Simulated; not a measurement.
# GdTa3O: from a guess to a relaxed structure, part 2 of 3

Where does this trial cell of GdTa3O go when cell and atoms are let free?

DFT PBE, scalar-relativistic, plane waves, PAW. The steps go on from the part before.

### Step 3. A loose first relaxation

Input file input.yaml:

```yaml
crystal:
  lattice:
    - [4.47519083, 0.0, 0.0]
    - [-2.23759542, 3.87562895, 0.0]
    - [0.0, 0.0, 5.46491273]
  atoms:
    - { symbol: Gd, position: [0.33333333, 0.66666667, 0.0], spin: 7.0 }
    - { symbol: Ta, position: [0.0, 0.0, 0.25451119] }
    - { symbol: Ta, position: [0.0, 0.0, 0.74548881] }
    - { symbol: Ta, position: [0.33333333, 0.66666667, 0.5] }
    - { symbol: O, position: [0.66666667, 0.33333333, 0.0] }
basis:
  ecutwfc: 420
kpoints:
  mp_grid: { grid: [6, 6, 4] }
hamiltonian:
  xc: pbe
scf:
  occupations: { method: gaussian, width: 0.1 }
  lower_state_search: "off"
output:
  forces: true
  stress: true
  eigenvalues: true
  populations: true
magnetization:
  spin_polarized: true
relax:
  adjacent_minimum: "off"
  f_tol: 0.04
  max_steps: 70
  cell: { stress_tol: 0.4 }
```

Run with:

```
dft run input.yaml --threads 1 --pin off --max-ram 2560MiB --backend cpu --events-out ev --progress --plain --runs-dir out
```

The program printed:

```text
Warning: RAYON_NUM_THREADS=1 ignored (pool sized by the plan → 1); use --threads N
Gd: projections on atomic orbitals take those of the free atom [Kr 4d10] 4f7 5s2 5p6 5d1 6s2, of charge +0.00 (hamiltonian.pseudopotentials.projection_atoms); the dataset's partial waves leave at most 2.5e-4 of an orbital's norm unspanned inside its sphere
Engine: dft, x86_64-unknown-linux-gnu
Pseudopotentials: kind: paw
Pseudopotential: Gd, paw, valence charge 18, recommended cutoff 420 eV (normal), Gd.paw
Pseudopotential: Ta, paw, valence charge 13, recommended cutoff 420 eV (normal), Ta.paw
Pseudopotential: O, paw, valence charge 6, recommended cutoff 420 eV (normal), O.paw
Functional definition: PBE
  parameter kappa = 0.804
  parameter beta = 0.06672455060314922
  exchange = pbe_x(kappa = kappa, mu = beta*pi^2/3)
  correlation = pbe_c(beta = beta)
Crystal: 5 atoms, lattice volume = 94.784 Å³
Basis set: ecut = 420 eV, 1873 PW (Γ), exchange–correlation on 60×60×80 points (8 copies of the dense FFT grid, shifted against one another)
Bands: 42, of which v1, the nominal top of the filled ones, is band 32 counted from 1 (31 counted from 0)
Symmetry: 12 space group operations
Space group: P-6m2 (ITA 187), of the structure as read, at distance tolerance 4.6e-5 Å
Magnetic group: BNS 187.209 (UNI 1439), of the structure as read, at distance tolerance 4.6e-5 Å
k-points: 21 of 144 (time reversal used)
Non-local potential: Gd, projectors of the file, l = 0: 3, l = 1: 2, l = 2: 2, l = 3: 3
Non-local potential: Ta, projectors of the file, l = 0: 3, l = 1: 2, l = 2: 2, l = 3: 1
Non-local potential: O, projectors of the file, l = 0: 2, l = 1: 2, l = 2: 1
PAW form: soft (Blöchl's): semilocal exchange-correlation on the pseudo side does not see the compensation charge
PAW one-centre angular grid: Gd, 590 points (default); XC on 64 Gauss nodes
PAW one-centre angular grid: Ta, 590 points (default); XC on 64 Gauss nodes
PAW one-centre angular grid: O, 110 points (default); XC on 64 Gauss nodes
Initial density: superposition of atomic densities (chi_scale 0.1, normalization cell, long waves kept (reshape's long-wave potential 0.03 eV rms))
Starting moments: Σ|m| = 7 μB on 1 of 5 sites
Initial wavefunctions: pseudopotential atomic-orbital guess
Functional: x = pbe(κ = 0.804, μ = 0.2195149727645171), c = pbe(β = 0.06672455060314922)
SCF iter   1: F=—  HF=-39707.321546 eV  |F-HF|=—  |Δ(HF+E_count)|=         —  Δρ=4.64e-1 (↑2.00e-1 ↓4.64e-1)  dr2=5.04e2  dr2_m=2.15e1  M=1.689 μB ∫|m|=1.702 μB  β_m=0.03  ethr=3.10e-3  ⟨swp⟩=6.0  Hψ=7152  notcnv=0
Mixer restart at iter 1: flushing history
preconditioner: auto → Kerker (q_TF=auto, 2.549 Å⁻¹)  [metal: Δε(μ)=0.007 eV  Ē_g=7.370 eV  σ=0.100 eV  W_gap=0.04  n_scr=22 (ndim 8)  ℏωp=22.9 eV  f_vac=0.000  D(μ)=5.70/eV (n_scr^D=58)]
spin=Collinear: Kerker preconditioning applied to the charge; magnetization (m = ρ↑ − ρ↓) channel mixes plain (no charge-response kernel on spin).
SCF iter   2: F=—  HF=-39696.951592 eV  |F-HF|=—  |Δ(HF+E_count)|=    1.04e1  Δρ=1.80e-1 (↑1.80e-1 ↓1.36e-1)  dr2=1.22e2  dr2_m=4.43e0  M=5.562 μB ∫|m|=5.640 μB  β_m=0.09  ethr=3.10e-3  ⟨swp⟩=3.0  Hψ=3330  notcnv=0  defer=137
Mixer restart at iter 2: flushing history
SCF iter   3: F=—  HF=-39692.192575 eV  |F-HF|=—  |Δ(HF+E_count)|=    4.76e0  Δρ=1.77e-1 (↑1.28e-1 ↓1.77e-1)  dr2=3.49e1  dr2_m=1.57e1  M=7.454 μB ∫|m|=7.613 μB  β_m=0.23  ethr=3.10e-3  ⟨swp⟩=4.2  Hψ=3616  notcnv=0  defer=104
Mixer restart at iter 3: flushing history
SCF iter   4: F=—  HF=-39690.369247 eV  |F-HF|=—  |Δ(HF+E_count)|=    1.82e0  Δρ=1.37e-1 (↑1.01e-1 ↓1.37e-1)  dr2=1.92e1  dr2_m=9.96e0  M=7.381 μB ∫|m|=7.525 μB  β_m=0.47  ethr=3.10e-3  ⟨swp⟩=2.9  Hψ=3283  notcnv=0  defer=96
Mixer restart at iter 4: flushing history
SCF iter   5: F=—  HF=-39688.303643 eV  |F-HF|=—  |Δ(HF+E_count)|=    2.07e0  Δρ=6.97e-2 (↑5.79e-2 ↓6.97e-2)  dr2=6.34e0  dr2_m=2.87e0  M=7.026 μB ∫|m|=7.266 μB  β_m=1.00  ethr=3.10e-3  ⟨swp⟩=3.2  Hψ=3475  notcnv=0  defer=98
SCF iter   6: F=—  HF=-39687.315853 eV  |F-HF|=—  |Δ(HF+E_count)|=   9.88e-1  Δρ=2.76e-2 (↑1.52e-2 ↓2.76e-2)  dr2=1.78e0  dr2_m=1.12e-1  M=7.022 μB ∫|m|=7.337 μB  β_m=0.30  ethr=3.10e-3  ⟨swp⟩=2.9  Hψ=3657  notcnv=0  defer=90
Mixer restart at iter 6: flushing history
spin-set hold released at iteration 6 (site moments contracting): the magnetisation degrees of freedom join the quasi-Newton model from the next iteration; the mixer history was flushed
SCF iter   7: F=—  HF=-39688.888517 eV  |F-HF|=—  |Δ(HF+E_count)|=    1.57e0  Δρ=1.39e-2 (↑1.39e-2 ↓1.32e-2)  dr2=1.04e0  dr2_m=3.04e-2  M=6.905 μB ∫|m|=7.216 μB  β_m=0.62  ethr=2.83e-3  ⟨swp⟩=2.5  Hψ=3016  notcnv=0  defer=91
SCF iter   8: F=—  HF=-39692.340828 eV  |F-HF|=—  |Δ(HF+E_count)|=    3.45e0  Δρ=1.24e-1 (↑1.24e-1 ↓3.58e-2)  dr2=2.64e1  dr2_m=1.79e0  M=5.914 μB ∫|m|=6.481 μB  β_m=0.40  ethr=1.64e-3  ⟨swp⟩=4.8  Hψ=5162  notcnv=0  defer=153  recentre
SCF iter   9: F=—  HF=-39690.263729 eV  |F-HF|=—  |Δ(HF+E_count)|=    2.08e0  Δρ=1.40e-2 (↑1.20e-2 ↓1.40e-2)  dr2=1.94e-1  dr2_m=1.28e-1  M=6.999 μB ∫|m|=7.329 μB  β_m=0.39  ethr=1.64e-3  ⟨swp⟩=4.5  Hψ=5440  notcnv=0  defer=98
SCF iter  10: F=—  HF=-39690.270458 eV  |F-HF|=—  |Δ(HF+E_count)|=   6.73e-3  Δρ=1.07e-2 (↑8.40e-3 ↓1.07e-2)  dr2=5.79e-2  dr2_m=7.32e-2  M=7.007 μB ∫|m|=7.349 μB  β_m=0.70  ethr=3.07e-4  ⟨swp⟩=2.9  Hψ=2527  notcnv=0  defer=95
SCF iter  11: F=—  HF=-39690.276984 eV  |F-HF|=—  |Δ(HF+E_count)|=   6.53e-3  Δρ=3.37e-3 (↑2.87e-3 ↓3.37e-3)  dr2=4.20e-2  dr2_m=1.96e-3  M=7.016 μB ∫|m|=7.369 μB  β_m=0.63  ethr=9.18e-5  ⟨swp⟩=2.3  Hψ=3193  notcnv=0  defer=95
SCF iter  12: F=—  HF=-39690.272912 eV  |F-HF|=—  |Δ(HF+E_count)|=   4.07e-3  Δρ=1.36e-3 (↑1.05e-3 ↓1.36e-3)  dr2=6.02e-3  dr2_m=3.25e-4  M=7.012 μB ∫|m|=7.370 μB  β_m=0.82  ethr=6.66e-5  ⟨swp⟩=2.0  Hψ=2216  notcnv=0  defer=95
SCF iter  13: F=—  HF=-39690.272512 eV  |F-HF|=—  |Δ(HF+E_count)|=   3.99e-4  Δρ=1.51e-3 (↑5.83e-4 ↓1.51e-3)  dr2=2.02e-3  dr2_m=8.44e-4  M=7.005 μB ∫|m|=7.371 μB  β_m=0.91  ethr=9.56e-6  ⟨swp⟩=2.3  Hψ=2946  notcnv=0  defer=94
SCF iter  14: F=—  HF=-39690.272538 eV  |F-HF|=—  |Δ(HF+E_count)|=   2.57e-5  Δρ=7.71e-4 (↑2.16e-4 ↓7.71e-4)  dr2=5.40e-4  dr2_m=1.92e-4  M=7.003 μB ∫|m|=7.372 μB  β_m=0.87  ethr=3.20e-6  ⟨swp⟩=1.1  Hψ=1862  notcnv=0  defer=94
SCF iter  15: F=—  HF=-39690.272496 eV  |F-HF|=—  |Δ(HF+E_count)|=   4.23e-5  Δρ=1.33e-4 (↑1.08e-4 ↓1.33e-4)  dr2=6.14e-5  dr2_m=7.06e-6  M=7.002 μB ∫|m|=7.373 μB  β_m=0.78  ethr=8.57e-7  ⟨swp⟩=2.1  Hψ=2261  notcnv=0  defer=94
SCF iter  16: F=—  HF=-39690.272488 eV  |F-HF|=—  |Δ(HF+E_count)|=   8.05e-6  Δρ=2.97e-5 (↑2.62e-5 ↓2.97e-5)  dr2=3.51e-6  dr2_m=3.58e-7  M=7.001 μB ∫|m|=7.373 μB  β_m=0.76  ethr=9.75e-8  ⟨swp⟩=2.0  Hψ=2192  notcnv=0  defer=94
SCF iter  17: F=—  HF=-39690.272488 eV  |F-HF|=—  |Δ(HF+E_count)|=   2.41e-7  Δρ=1.27e-5 (↑1.27e-5 ↓1.18e-5)  dr2=4.63e-7  dr2_m=4.70e-8  M=7.001 μB ∫|m|=7.373 μB  β_m=0.88  ethr=5.57e-9  ⟨swp⟩=2.0  Hψ=2886  notcnv=0  defer=94
SCF iter  18: F=-39690.272488 eV  HF=-39690.272488 eV  |F-HF|=1.96e-8  |Δ(HF+E_count)|=   1.41e-7  Δρ=7.19e-6 (↑5.11e-6 ↓7.19e-6)  dr2=8.20e-8  dr2_m=1.96e-8  M=7.000 μB ∫|m|=7.372 μB  ethr=1.59e-10  ⟨swp⟩=11.2  Hψ=9757  notcnv=0
SCF 1 converged in 18 iterations: F = -39690.272488 eV  dr2 = 8.20e-8
relax step   1: F+E_penalty+E_count = -39690.27248798 eV  Δ(F+E_penalty+E_count) = +0.000e0 eV  max|allowed force component| = 3.419e0 eV/Å  Δτ_max = 0.0000 Å  P = +5.086 GPa  Ω = 94.784 Å³  (18 SCF iters, dr2 threshold 1.00e-7 eV, accepted)
[... from here on, the SCF cycles and remarks between the steps are left out ...]
relax step   2: F+E_penalty+E_count = -39691.32524696 eV  Δ(F+E_penalty+E_count) = -1.053e0 eV  max|allowed force component| = 4.322e-1 eV/Å  Δτ_max = 0.1950 Å  P = +3.853 GPa  Ω = 98.053 Å³  energy of the carried Pulay correction = -3.437e-3 eV  (11 SCF iters, dr2 threshold 5.00e-7 eV, accepted)
relax step   3: F+E_penalty+E_count = -39691.78620990 eV  Δ(F+E_penalty+E_count) = -4.610e-1 eV  max|allowed force component| = 1.065e-1 eV/Å  Δτ_max = 0.0203 Å  P = +1.784 GPa  Ω = 99.520 Å³  energy of the carried Pulay correction = -4.943e-3 eV  (10 SCF iters, dr2 threshold 5.00e-7 eV, accepted)
relax step   4: F+E_penalty+E_count = -39692.09728661 eV  Δ(F+E_penalty+E_count) = -3.111e-1 eV  max|allowed force component| = 1.987e-1 eV/Å  Δτ_max = 0.0452 Å  P = +2.828 GPa  Ω = 99.538 Å³  energy of the carried Pulay correction = -4.961e-3 eV  (11 SCF iters, dr2 threshold 5.00e-7 eV, accepted)
relax step   5: F+E_penalty+E_count = -39692.31807581 eV  Δ(F+E_penalty+E_count) = -2.208e-1 eV  max|allowed force component| = 5.265e-2 eV/Å  Δτ_max = 0.0185 Å  P = -0.077 GPa  Ω = 102.291 Å³  energy of the carried Pulay correction = -7.725e-3 eV  (14 SCF iters, dr2 threshold 5.00e-7 eV, accepted)
relax step   6: F+E_penalty+E_count = -39692.56260674 eV  Δ(F+E_penalty+E_count) = -2.445e-1 eV  max|allowed force component| = 2.220e-1 eV/Å  Δτ_max = 0.0283 Å  P = +1.629 GPa  Ω = 101.154 Å³  energy of the carried Pulay correction = -6.593e-3 eV  (11 SCF iters, dr2 threshold 5.00e-7 eV, accepted)
relax step   7: F+E_penalty+E_count = -39692.74670725 eV  Δ(F+E_penalty+E_count) = -1.841e-1 eV  max|allowed force component| = 1.227e-1 eV/Å  Δτ_max = 0.0064 Å  P = +0.023 GPa  Ω = 101.430 Å³  energy of the carried Pulay correction = -6.868e-3 eV  (10 SCF iters, dr2 threshold 5.00e-7 eV, accepted)
relax step   8: F+E_penalty+E_count = -39692.86560170 eV  Δ(F+E_penalty+E_count) = -1.189e-1 eV  max|allowed force component| = 3.930e-1 eV/Å  Δτ_max = 0.0277 Å  P = +0.958 GPa  Ω = 100.385 Å³  energy of the carried Pulay correction = -5.820e-3 eV  (10 SCF iters, dr2 threshold 5.00e-7 eV, accepted)
relax step   9: F+E_penalty+E_count = -39692.85631859 eV  Δ(F+E_penalty+E_count) = +9.283e-3 eV  max|allowed force component| = 3.205e-1 eV/Å  Δτ_max = 0.0291 Å  P = +0.784 GPa  Ω = 97.721 Å³  energy of the carried Pulay correction = -3.094e-3 eV  (9 SCF iters, dr2 threshold 5.00e-7 eV, rejected (line search))
relax step  10: F+E_penalty+E_count = -39692.88884899 eV  Δ(F+E_penalty+E_count) = -2.325e-2 eV  max|allowed force component| = 7.755e-2 eV/Å  Δτ_max = 0.0125 Å  P = -0.297 GPa  Ω = 100.003 Å³  energy of the carried Pulay correction = -5.433e-3 eV  (12 SCF iters, accepted)
relax step  11: F+E_penalty+E_count = -39692.88968586 eV  Δ(F+E_penalty+E_count) = -8.369e-4 eV  max|allowed force component| = 4.419e-3 eV/Å  Δτ_max = 0.0025 Å  P = -0.019 GPa  Ω = 99.820 Å³  energy of the carried Pulay correction = -5.248e-3 eV  (7 SCF iters, dr2 threshold 3.76e-7 eV, accepted)
relax step  12: F+E_penalty+E_count = -39693.43937358 eV  Δ(F+E_penalty+E_count) = -5.497e-1 eV  max|allowed force component| = 5.393e-2 eV/Å  Δτ_max = 0.0000 Å  P = +4.759 GPa  Ω = 99.820 Å³  stress off target by 1.29e1 GPa  SCF on the basis re-selected at this cell (its energy is not comparable with the rows above)  (11 SCF iters)
relax step  13: F+E_penalty+E_count = -39693.64329631 eV  Δ(F+E_penalty+E_count) = -2.039e-1 eV  max|allowed force component| = 2.015e-2 eV/Å  Δτ_max = 0.0167 Å  P = +3.763 GPa  Ω = 101.291 Å³  energy of the carried Pulay correction = -1.438e-3 eV  (9 SCF iters, dr2 threshold 5.00e-7 eV, accepted)
relax step  14: F+E_penalty+E_count = -39693.87187919 eV  Δ(F+E_penalty+E_count) = -2.286e-1 eV  max|allowed force component| = 1.304e-2 eV/Å  Δτ_max = 0.0145 Å  P = +2.809 GPa  Ω = 102.758 Å³  energy of the carried Pulay correction = -3.010e-3 eV  (9 SCF iters, dr2 threshold 5.00e-7 eV, accepted)
relax step  15: F+E_penalty+E_count = -39694.05024637 eV  Δ(F+E_penalty+E_count) = -1.784e-1 eV  max|allowed force component| = 2.645e-2 eV/Å  Δτ_max = 0.0095 Å  P = +2.511 GPa  Ω = 103.608 Å³  energy of the carried Pulay correction = -3.937e-3 eV  (10 SCF iters, dr2 threshold 5.00e-7 eV, accepted)
relax step  16: F+E_penalty+E_count = -39694.17219370 eV  Δ(F+E_penalty+E_count) = -1.219e-1 eV  max|allowed force component| = 1.833e-2 eV/Å  Δτ_max = 0.0187 Å  P = +1.302 GPa  Ω = 105.877 Å³  energy of the carried Pulay correction = -7.042e-3 eV  (12 SCF iters, dr2 threshold 5.00e-7 eV, accepted)
relax step  17: F+E_penalty+E_count = -39694.23955995 eV  Δ(F+E_penalty+E_count) = -6.737e-2 eV  max|allowed force component| = 1.526e-2 eV/Å  Δτ_max = 0.0138 Å  P = +0.523 GPa  Ω = 107.641 Å³  energy of the carried Pulay correction = -9.795e-3 eV  (13 SCF iters, dr2 threshold 5.00e-7 eV, accepted)
relax step  18: F+E_penalty+E_count = -39694.25224516 eV  Δ(F+E_penalty+E_count) = -1.269e-2 eV  max|allowed force component| = 1.794e-2 eV/Å  Δτ_max = 0.0098 Å  P = -0.055 GPa  Ω = 108.988 Å³  energy of the carried Pulay correction = -1.214e-2 eV  (10 SCF iters, dr2 threshold 5.00e-7 eV, accepted)
relax step  19: F+E_penalty+E_count = -39694.35004341 eV  Δ(F+E_penalty+E_count) = -9.780e-2 eV  max|allowed force component| = 1.795e-2 eV/Å  Δτ_max = 0.0000 Å  P = +0.752 GPa  Ω = 108.988 Å³  stress off target by 2.23e0 GPa  SCF on the basis re-selected at this cell (its energy is not comparable with the rows above)  (10 SCF iters)
relax step  20: F+E_penalty+E_count = -39694.37221413 eV  Δ(F+E_penalty+E_count) = -2.217e-2 eV  max|allowed force component| = 5.071e-2 eV/Å  Δτ_max = 0.0066 Å  P = +0.051 GPa  Ω = 110.575 Å³  energy of the carried Pulay correction = -1.384e-3 eV  (9 SCF iters, dr2 threshold 5.00e-7 eV, accepted)
relax step  21: F+E_penalty+E_count = -39694.37220340 eV  Δ(F+E_penalty+E_count) = +1.073e-5 eV  max|allowed force component| = 2.058e-1 eV/Å  Δτ_max = 0.0164 Å  P = +0.837 GPa  Ω = 111.290 Å³  energy of the carried Pulay correction = -2.016e-3 eV  (8 SCF iters, dr2 threshold 5.00e-7 eV, accepted)
relax step  22: F+E_penalty+E_count = -39694.37572639 eV  Δ(F+E_penalty+E_count) = -3.523e-3 eV  max|allowed force component| = 2.348e-3 eV/Å  Δτ_max = 0.0085 Å  P = -0.071 GPa  Ω = 111.554 Å³  energy of the carried Pulay correction = -2.317e-3 eV  (9 SCF iters, dr2 threshold 5.00e-7 eV, accepted)
relax step  23: F+E_penalty+E_count = -39694.37917478 eV  Δ(F+E_penalty+E_count) = -3.448e-3 eV  max|allowed force component| = 2.432e-3 eV/Å  Δτ_max = 0.0000 Å  P = -0.056 GPa  Ω = 111.554 Å³  stress off target by 1.10e-1 GPa  SCF on the basis re-selected at this cell (its energy is not comparable with the rows above)  (6 SCF iters)
basis re-selected at this cell: Δ(F+E_penalty+E_count) = -3.448e-3 eV, ΔP = +0.015 GPa vs the last step (what re-selecting the basis moved, of the pressure what is left beyond the Pulay correction that the steps carried, after the strain that the cell walked since its last selection, with what the two solves' SCF thresholds leave and, on support functions, any second-order correction that the steps lacked; it is no measure of the basis error at this ecutwfc). The dense FFT grid was sized anew with the basis: this SCF ran on 25×25×64 points, the steps before it on 27×27×60, so part of this shift can come from that change (see relax.cell in the input reference). This SCF's stress stands 1.10e-1 GPa from its target on what of the cell is left free (relax.cell.stress_tol is 4.00e-1 GPa) and its largest allowed force component is 2.43e-3 eV/Å (relax.f_tol is 4.00e-2 eV/Å): within both
SCF converged after 6 iterations
Magnetization: 7.0261 μB (35.0131 up, 27.9869 down)
Absolute magnetization: 7.0981 μB (∫|ρ↑−ρ↓|, with the PAW one-centre terms)
Spin contamination: 0.0688 ħ² per cell (⟨S²⟩ above its minimum at these occupations)
Per-site moments (μB) at R_I (Å): [(6.68429635561774, 0.8886435056535423), (0.0044055350601843925, 1.0935919932866693), (0.004405535060184251, 1.09359199328667), (0.01011428832765987, 1.0935919932866693), (-0.025210737550497284, 0.8886435056535423)]
Free energy (F): -39694.379175 eV
Harris-Foulkes:  -39694.379175 eV  (|F-HF|=8.00e-11)
Internal energy: -39694.365213 eV  (E = F + TS)
E sigma→0 (E₀):  -39694.372194 eV
Entropy (-TS):   -0.013962 eV (-2.792 meV/atom)
Fermi energy:    12.853424 eV
--- Per-component energies (eV) ---
  E_band       = -546.449431
  E_kinetic    = 1672.167240
  E_local      = -5175.254755  (includes V_loc(G=0)·N_el)
  E_nonlocal   = 386.042405
  E_hartree    = 2001.507864
  E_xc         = -958.502017
  E_vxc        = -953.995297  (∫ρ·V_xc dr)
  E_paw        = -31797.739174  (= ΣΔE_a)
  E_vpaw       = -478.427947  (= ΣTr[D̂ρ^β])
  E_aug_tail   = 0.002880  (compensation charges beyond the density's cutoff)
  E_ewald      = -5822.589657
  E_smearing   = -0.013962  (= −TS)
  E_closure    = -0.000000  (closes the sum)
  Σ components = -39694.379175   (vs F -39694.379175, Δ=0.00e0)
--- Forces (eV/Å), atoms counted from 1 ---
  atom   1  Gd    -0.00000000     0.00000000    -0.00000000
  atom   2  Ta     0.00000000     0.00000000     0.00243209
  atom   3  Ta    -0.00000000     0.00000000    -0.00243209
  atom   4  Ta    -0.00000000     0.00000000     0.00000000
  atom   5  O      0.00000000    -0.00000000     0.00000000
  max |Σ_I F_I| component: 3.70e-17 eV/Å
--- Stress (GPa, compression-positive) ---
       -0.109711      -0.000000      -0.000000
        0.000000      -0.109711      -0.000000
       -0.000000      -0.000000       0.050021
  P = ⅓ Tr σ = -0.0565 GPa (-0.565 kbar)
--- Band table (eV; the first three rows and the last of 42) ---
  k-point 0 ↑: bands = ["-54.9431", "-54.9206", "-53.6924", "-32.1196", "-21.5597", "-21.5465", "-21.5465", "-21.5082", "-21.3968", "-21.3968", "-20.2100", "-20.2100", "-20.2094", "-9.6066", "-9.5159", "-9.5159", "-6.3123", "6.5686", "7.0559", "7.0559", "7.8043", "8.4972", "8.4972", "8.5478", "8.5912", "8.5912", "8.6117", "8.7291", "9.9348", "10.0534", "11.1541", "11.1541", "11.2818", "11.2818", "11.4234", "13.4033", "13.4033", "13.9036", "14.5736", "14.5736", "15.3626", "16.7007"]
[... 3 lines left out ...]
--- Relaxed structure (20 steps of the walk, 19 accepted, 3 SCFs on fresh bases) ---
  F+E_penalty+E_count = -39694.37917478 eV   max|allowed force component| = 2.432e-3 eV/Å   (the final SCF, on the basis selected at the relaxed cell)
  cell:  # Å, volume = 111.5538 Å³
    - [3.731335034201349, 2.406922207732927e-9, 4.3616839993852674e-17]
    - [-1.86566751918513, 3.231430928445784, -2.1808420021292232e-17]
    - [5.3263030123866174e-17, 1.5276329308720887e-32, 9.251782148708894]
  atoms:
    - { symbol: Gd, position: [0.33333333333333326, 0.6666666666666666, -9.522879293866608e-20] }
    - { symbol: Ta, position: [-3.5234201544333664e-17, 1.776356830582775e-17, 0.3329868632138934] }
    - { symbol: Ta, position: [-3.878066669507839e-17, 1.7763568308469325e-17, 0.6670131367861067] }
    - { symbol: Ta, position: [0.33333333333333326, 0.6666666666666666, 0.49999999999999994] }
    - { symbol: O, position: [0.6666666666666666, 0.33333333333333326, -9.522879293866464e-20] }
--- Löwdin populations: 5 sites ---
  site symbol       q [e]    m [muB]
     0     Gd     17.4996     7.0053
     1     Ta     12.8069     0.0068
     2     Ta     12.8069     0.0068
     3     Ta     13.1013     0.0175
     4      O      6.5180    -0.0126
  spilling = 0.004242 (of n_electrons = 63.000000)
```

Wall time 7.9 min (1 thread of Intel Xeon Platinum 8259CL at 2.50GHz (Skylake/Cascade Lake), shared host); peak memory 0.53 GiB.

Relaxation path:

| step | E - E(step 1) (eV/cell) | largest force component (eV/Å) | pressure (GPa) | volume (Å³) |
| --- | --- | --- | --- | --- |
| 1 | 0.0000 | 3.4188 | 5.09 | 94.78 |
| 2 | -1.0528 | 0.4322 | 3.85 | 98.05 |
| 3 | -1.5137 | 0.1065 | 1.78 | 99.52 |
| 4 | -1.8248 | 0.1987 | 2.83 | 99.54 |
| 5 | -2.0456 | 0.0526 | -0.08 | 102.29 |
| 6 | -2.2901 | 0.2220 | 1.63 | 101.15 |
| 7 | -2.4742 | 0.1227 | 0.02 | 101.43 |
| 8 | -2.5931 | 0.3930 | 0.96 | 100.38 |
| 9 | -2.5838 | 0.3205 | 0.78 | 97.72 |
| 10 | -2.6164 | 0.0775 | -0.30 | 100.00 |
| 11 | -2.6172 | 0.0044 | -0.02 | 99.82 |
| 12 | -3.1669 | 0.0539 | 4.76 | 99.82 |
| 13 | -3.3708 | 0.0202 | 3.76 | 101.29 |
| 14 | -3.5994 | 0.0130 | 2.81 | 102.76 |
| 15 | -3.7778 | 0.0265 | 2.51 | 103.61 |
| 16 | -3.8997 | 0.0183 | 1.30 | 105.88 |
| 17 | -3.9671 | 0.0153 | 0.52 | 107.64 |
| 18 | -3.9798 | 0.0179 | -0.06 | 108.99 |
| 19 | -4.0776 | 0.0180 | 0.75 | 108.99 |
| 20 | -4.0997 | 0.0507 | 0.05 | 110.58 |
| 21 | -4.0997 | 0.2058 | 0.84 | 111.29 |
| 22 | -4.1032 | 0.0023 | -0.07 | 111.55 |
| 23 | -4.1067 | 0.0024 | -0.06 | 111.55 |

Step 1 is the start. Steps 12, 19, 23 each repeat the geometry before them on a plane-wave basis chosen anew, so the energy can jump there without any move. Step 9 was tried and not accepted.

|  | before | after | change |
| --- | --- | --- | --- |
| a (Å) | 4.475 | 3.731 | -16.6 % |
| b (Å) | 4.475 | 3.731 | -16.6 % |
| c (Å) | 5.465 | 9.252 | +69.3 % |
| volume (Å³/atom) | 18.96 | 22.31 | +17.7 % |
| shortest distance (Å) | 2.584 | 2.154 | -16.6 % |
| space group (0.01 Å) | P-6m2 | P-6m2 | same |


The run keeps the 12 symmetry operations of the start, so it could not have lowered the symmetry.

Site by site:

| atom | moment in the atom's sphere (μB) | Löwdin electrons |
| --- | --- | --- |
| Gd1 | 6.68 | 17.50 |
| Ta2 | 0.00 | 12.81 |
| Ta3 | 0.00 | 12.81 |
| Ta4 | 0.01 | 13.10 |
| O5 | -0.03 | 6.52 |

The Löwdin counts miss 0.27 of the 63 electrons, which the atomic orbitals do not span, so they are no charges.

(Continued in part 3 of 3.)
